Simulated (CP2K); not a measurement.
# CH7GaSi (SMILES [CH3][GaH][SiH3]) at revPBE-D3(BJ)/TZV2P-MOLOPT-PBE-GTH (core potential)

What is the energy change on altering one bond length of CH7GaSi at revPBE-D3(BJ)/TZV2P-MOLOPT-PBE-GTH (core potential)? 

Program for the calculation: CP2K 2026.2.

### Step 1. The structure to begin with

CH7GaSi has 10 atoms, charge 0, and is taken as a singlet. As SMILES, `[CH3][GaH][SiH3]`. The coordinates come from a PBE0-D4/def2-TZVP relaxation.

Bond lengths: C1–Ga2 1.971 Å, Ga2–Si3 2.419 Å, C1–H4 1.090 Å, C1–H5 1.094 Å, C1–H6 1.093 Å, Ga2–H7 1.578 Å, Si3–H8 1.492 Å, Si3–H9 1.489 Å, Si3–H10 1.492 Å. Some angles: C1–Ga2–Si3 120.8°, C1–Ga2–H7 118.1°, Si3–Ga2–H7 121.0°, Ga2–C1–H4 113.1°, Ga2–C1–H5 109.2°, Ga2–C1–H6 110.1°, Ga2–Si3–H8 110.2°, Ga2–Si3–H9 114.2°, Ga2–Si3–H10 110.2°, H4–C1–H5 108.5°.

### Step 2. The energy at revPBE-D3(BJ)/TZV2P-MOLOPT-PBE-GTH (core potential)

Input file qs.inp:

```
&GLOBAL
  PROJECT qs
  RUN_TYPE ENERGY
  PRINT_LEVEL MEDIUM
&END GLOBAL

&FORCE_EVAL
  METHOD QUICKSTEP
  &DFT
    BASIS_SET_FILE_NAME BASIS_MOLOPT_UZH
    POTENTIAL_FILE_NAME POTENTIAL_UZH
    ! Quickstep
    &QS
      METHOD GPW
      EPS_DEFAULT 1.0E-10
    &END QS
    ! plane-wave cutoff in Ry
    &MGRID
      CUTOFF 400
      REL_CUTOFF 50
      NGRIDS 4
    &END MGRID
    &POISSON
      PERIODIC NONE
      POISSON_SOLVER MULTIPOLE
    &END POISSON
    &SCF
      SCF_GUESS ATOMIC
      EPS_SCF 1.0E-06
      MAX_SCF 30
      &OT
        MINIMIZER DIIS
        PRECONDITIONER FULL_SINGLE_INVERSE
      &END OT
      &OUTER_SCF
        EPS_SCF 1.0E-06
        MAX_SCF 10
      &END OUTER_SCF
    &END SCF
    &XC
      &XC_FUNCTIONAL
        &PBE
          PARAMETRIZATION REVPBE
        &END PBE
      &END XC_FUNCTIONAL
      &VDW_POTENTIAL
        POTENTIAL_TYPE PAIR_POTENTIAL
        &PAIR_POTENTIAL
          TYPE DFTD3(BJ)
          PARAMETER_FILE_NAME dftd3.dat
          REFERENCE_FUNCTIONAL revPBE
          R_CUTOFF 15
        &END PAIR_POTENTIAL
      &END VDW_POTENTIAL
    &END XC
    &PRINT
      &MOMENTS
        PERIODIC F
        REFERENCE COM
        MAX_MOMENT 1
      &END MOMENTS
      &MO_CUBES
        NLUMO 3
        NHOMO -1
        WRITE_CUBE F
      &END MO_CUBES
      &HIRSHFELD OFF
      &END HIRSHFELD
    &END PRINT
  &END DFT
  &SUBSYS
    &CELL
      ABC 11 11.7 10.2
      PERIODIC NONE
    &END CELL
    &COORD
      UNIT bohr
      C     -2.1227294     2.6344672    -1.1701184
      Ga     1.0610812     1.2458964     0.1763114
      Si     1.4866475    -3.2225500     1.0406722
      H     -3.6364000     1.2407942    -1.2668724
      H     -1.7895706     3.3739170    -3.0726947
      H     -2.7480397     4.2263725    -0.0107714
      H      3.3251621     3.1267408     0.6538452
      H      1.0034446    -4.7171344    -1.3016434
      H      4.0156680    -3.9701256     2.0214400
      H     -0.4378495    -4.0347542     2.9353116
    &END COORD
    &TOPOLOGY
      &CENTER_COORDINATES
      &END CENTER_COORDINATES
    &END TOPOLOGY
    &KIND C
      BASIS_SET TZV2P-MOLOPT-PBE-GTH-q4
      POTENTIAL GTH-PBE-q4
    &END KIND
    &KIND Ga
      BASIS_SET TZV2P-MOLOPT-PBE-GTH-q13
      POTENTIAL GTH-PBE-q13
    &END KIND
    &KIND Si
      BASIS_SET TZV2P-MOLOPT-PBE-GTH-q4
      POTENTIAL GTH-PBE-q4
    &END KIND
    &KIND H
      BASIS_SET TZV2P-MOLOPT-PBE-GTH-q1
      POTENTIAL GTH-PBE-q1
    &END KIND
  &END SUBSYS
&END FORCE_EVAL
```

Started as:

```console
OMP_NUM_THREADS=1 cp2k.psmp -i qs.inp -o qs.out
```

The program printed:

```text
CP2K| version string:                                       CP2K version 2026.2
[...]
 GLOBAL| Method name                                                        CP2K
[...]
 GLOBAL| Run type                                                         ENERGY
[...]
 DFT| Spin restricted Kohn-Sham (RKS) calculation                            RKS
 DFT| Multiplicity                                                             1
[...]
 DFT| Charge                                                                   0
[...]
 FUNCTIONAL| PBE:
[...]
 QS| Method:                                                                 GPW
[...]
 QS| Density cutoff [a.u.]:                                                200.0
[...]
 QS| Relative density cutoff [a.u.]:                                        25.0
[...]
                             - Atoms:                                         10
[...]
                             - Spherical basis functions:                    197
[...]
 Number of electrons:                                                         28
[...]
     1 OT DIIS     0.80E-01    1.4     0.14833398       -84.5251404920 -8.45E+01
[...]
     6 OT DIIS     0.80E-01    1.5     0.00000077       -88.3897232620 -2.84E-09
  *** SCF run converged in     6 steps ***
[...]
  Overlap energy of the core charge distribution:               0.00000100732794
  Self energy of the core charge distribution:               -130.72811701665833
  Core Hamiltonian energy:                                     39.00533411341808
  Hartree energy:                                              18.99370027827235
  Exchange-correlation energy:                                -15.64603162207068
  Dispersion energy:                                           -0.01461002226545
  Total energy:                                               -88.38972326197609
[...]
                     Mulliken Population Analysis
 #  Atom  Element  Kind  Atomic population                           Net charge
       1     C        1          3.986745                              0.013255
       2     Ga       2         12.961116                              0.038884
       3     Si       3          3.718966                              0.281034
       4     H        4          0.993053                              0.006947
       5     H        4          1.005945                             -0.005945
       6     H        4          1.002508                             -0.002508
       7     H        4          1.082449                             -0.082449
       8     H        4          1.083523                             -0.083523
       9     H        4          1.082292                             -0.082292
      10     H        4          1.083404                             -0.083404
 # Total charge                             28.000000                 -0.000000
[...]
  Dipole moment [Debye]
    X= -0.6776769E+00 Y=  0.6358597E+00 Z= -0.3485666E+00  Total=      0.9925030
[...]
 HOMO - LUMO gap [eV] :    3.757530
 ENERGY| Total FORCE_EVAL ( QS ) energy [hartree]            -88.389723261976087
[...]
```

It took 57 s on 1 thread of Intel Xeon 6975P-C (Granite Rapids), shared host; peak memory 1 GiB.

### Step 3. The distorted shape

Input file molecule.xyz:

```xyz
10

C     -1.024034     1.141391    -0.803242
Ga     0.660766     0.406591    -0.090742
Si     0.885966    -1.958009     0.366658
H     -1.825034     0.403891    -0.854442
H     -0.847734     1.532691    -1.810042
H     -1.454200     2.236500    -0.005700
H      1.858866     1.401891     0.161958
H      0.630266    -2.748909    -0.872842
H      2.224266    -2.353609     0.885658
H     -0.132434    -2.387809     1.369258
```

Input file job.inp:

```
&GLOBAL
    PROJECT_NAME job
    RUN_TYPE ENERGY
    PRINT_LEVEL MEDIUM
&END GLOBAL
&FORCE_EVAL
    METHOD QUICKSTEP
    &DFT
        BASIS_SET_FILE_NAME BASIS_MOLOPT_UZH
        POTENTIAL_FILE_NAME POTENTIAL_UZH
        &QS
            METHOD GPW
            EPS_DEFAULT 1.0E-10
        &END QS
        # plane-wave cutoff in Ry
        &MGRID
            CUTOFF 400
            REL_CUTOFF 50
            NGRIDS 4
        &END MGRID
        # no periodic images
        &POISSON
            PERIODIC NONE
            POISSON_SOLVER MULTIPOLE
        &END POISSON
        # self-consistent field
        &SCF
            SCF_GUESS ATOMIC
            EPS_SCF 1.0E-06
            MAX_SCF 50
            &OT
                MINIMIZER CG
                PRECONDITIONER FULL_SINGLE_INVERSE
            &END OT
            &OUTER_SCF
                EPS_SCF 1.0E-06
                MAX_SCF 10
            &END OUTER_SCF
        &END SCF
        &XC
            &XC_FUNCTIONAL
                &PBE
                    PARAMETRIZATION REVPBE
                &END PBE
            &END XC_FUNCTIONAL
            &VDW_POTENTIAL
                POTENTIAL_TYPE PAIR_POTENTIAL
                &PAIR_POTENTIAL
                    TYPE DFTD3(BJ)
                    PARAMETER_FILE_NAME dftd3.dat
                    REFERENCE_FUNCTIONAL revPBE
                    R_CUTOFF 15
                &END PAIR_POTENTIAL
            &END VDW_POTENTIAL
        &END XC
        &PRINT
            &MOMENTS
                PERIODIC F
                REFERENCE COM
                MAX_MOMENT 1
            &END MOMENTS
            &MO_CUBES
                NLUMO 5
                NHOMO -1
                WRITE_CUBE F
            &END MO_CUBES
            &HIRSHFELD OFF
            &END HIRSHFELD
        &END PRINT
    &END DFT
    &SUBSYS
        # vacuum box
        &CELL
            ABC 11 12 10.2
            PERIODIC NONE
        &END CELL
        &TOPOLOGY
            COORD_FILE_NAME molecule.xyz
            COORD_FILE_FORMAT XYZ
            &CENTER_COORDINATES
            &END CENTER_COORDINATES
        &END TOPOLOGY
        &KIND C
            BASIS_SET TZV2P-MOLOPT-PBE-GTH-q4
            POTENTIAL GTH-PBE-q4
        &END KIND
        &KIND Ga
            BASIS_SET TZV2P-MOLOPT-PBE-GTH-q13
            POTENTIAL GTH-PBE-q13
        &END KIND
        &KIND Si
            BASIS_SET TZV2P-MOLOPT-PBE-GTH-q4
            POTENTIAL GTH-PBE-q4
        &END KIND
        &KIND H
            BASIS_SET TZV2P-MOLOPT-PBE-GTH-q1
            POTENTIAL GTH-PBE-q1
        &END KIND
    &END SUBSYS
&END FORCE_EVAL
```

Started as:

```console
OMP_NUM_THREADS=1 cp2k.psmp job.inp > job.out
```

The program printed (excerpt; [...] marks lines left out):

```text
CP2K| version string:                                       CP2K version 2026.2
[...]
 GLOBAL| Method name                                                        CP2K
[...]
 GLOBAL| Run type                                                         ENERGY
[...]
 DFT| Spin restricted Kohn-Sham (RKS) calculation                            RKS
 DFT| Multiplicity                                                             1
[...]
 DFT| Charge                                                                   0
[...]
 FUNCTIONAL| PBE:
[...]
 QS| Method:                                                                 GPW
[...]
 QS| Density cutoff [a.u.]:                                                200.0
[...]
 QS| Relative density cutoff [a.u.]:                                        25.0
[...]
                             - Atoms:                                         10
[...]
                             - Spherical basis functions:                    197
[...]
 Number of electrons:                                                         28
[...]
     1 OT CG       0.80E-01    1.5     0.15641330       -84.8320383661 -8.48E+01
[...]
    39 OT CG       0.20E+00    1.6     0.00000099       -88.3557397186 -6.04E-10
  *** SCF run converged in    39 steps ***
[...]
  Overlap energy of the core charge distribution:               0.00000071388831
  Self energy of the core charge distribution:               -130.72811701665833
  Core Hamiltonian energy:                                     38.77467620663123
  Hartree energy:                                              19.17066905109079
  Exchange-correlation energy:                                -15.55775839142959
  Dispersion energy:                                           -0.01521028210985
  Total energy:                                               -88.35573971858743
[...]
                     Mulliken Population Analysis
 #  Atom  Element  Kind  Atomic population                           Net charge
       1     C        1          4.032562                             -0.032562
       2     Ga       2         12.962795                              0.037205
       3     Si       3          3.720763                              0.279237
[...]
  Dipole moment [Debye]
    X= -0.5575099E+00 Y=  0.4062888E+00 Z= -0.4539976E+00  Total=      0.8258340
[...]
 HOMO - LUMO gap [eV] :    3.739603
 ENERGY| Total FORCE_EVAL ( QS ) energy [hartree]            -88.355739718587429
[...]
```

It took 1.7 min on 1 thread of Intel Xeon 6975P-C (Granite Rapids), shared host; peak memory 1.1 GiB.

### Step 4. Outcome

At revPBE-D3(BJ)/TZV2P-MOLOPT-PBE-GTH (core potential):

| quantity | value |
| --- | --- |
| first shape: total energy | -88.38972 Eh |
| first shape: dipole moment | 0.99 D |
| first shape: HOMO energy | -6.21 eV |
| first shape: LUMO energy | -2.45 eV |
| first shape: HOMO–LUMO gap | 3.76 eV |
| first shape: dispersion energy | -38.36 kJ/mol |
| distorted shape: total energy | -88.35574 Eh |
| distorted shape: dipole moment | 0.83 D |
| distorted shape: HOMO energy | -6.24 eV |
| distorted shape: LUMO energy | -2.50 eV |
| distorted shape: HOMO–LUMO gap | 3.74 eV |
| distorted shape: dispersion energy | -39.93 kJ/mol |
| energy change with the C1–H6 bond stretched from 1.093 to 1.421 Å | 0.925 eV |

What this shows: With the C1–H6 bond stretched from 1.093 to 1.421 Å the energy rises by 0.92 eV (21.3 kcal/mol). The first shape isn't relaxed at this level, so the change isn't measured from a minimum.
